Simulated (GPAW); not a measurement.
RuSe:

```
CELL_PARAMETERS angstrom
3.18769 0.00000 0.00000
0.00000 3.18769 0.00000
0.00000 0.00000 3.18769
ATOMIC_POSITIONS crystal
Ru 0.00000 0.00000 0.00000
Se 0.50000 0.50000 0.50000
```

The cell comes from a database or a generator and needn't be the stable form of this composition.

```yaml
Program: GPAW 26.7.0
Task: relaxation of cell and atoms
Functional: revPBE
Potentials_or_basis: the program's PAW data sets (release 1.2.1) made for this functional
Cutoff: 600 eV
Basis: pw
k_mesh: 8 × 8 × 8
Occupations: fermi-dirac, width 0.05 eV
Spin: no spin polarisation
```

At the start: pressure -6.4 GPa; volume 16.20 Å³/atom.

Problem. Where does the relaxation end?

Solution. Over 4 steps the energy falls by 13.6 meV/atom and the volume is 15.52 Å³/atom (-4.2 %); space group Pm-3m (No. 221, to 0.05 Å).

Step by step:
```tsv
step	energy change (eV)	largest force (eV/Å)	pressure (GPa)	volume (Å³)
1	0.0000	0.0000	-6.36	32.39
2	-0.0148	0.0000	-4.45	31.95
3	-0.0271	0.0000	0.33	30.98
4	-0.0272	0.0000	-0.02	31.05
```

Final structure:
```xyz
2
Lattice="3.1430 0.0000 0.0000 0.0000 3.1430 0.0000 0.0000 0.0000 3.1430" Properties=species:S:1:pos:R:3 pbc="T T T"
Ru    0.0000    0.0000    0.0000
Se    1.5715    1.5715    1.5715
```

Caveat: the real-space grid changes only in steps as the cell moves.

Time and hardware: the revPBE cell relaxation behind this (2 atoms in its input) took 44 s (wall time) on one thread of Arm Neoverse V2. The host was shared, so the time is rough.
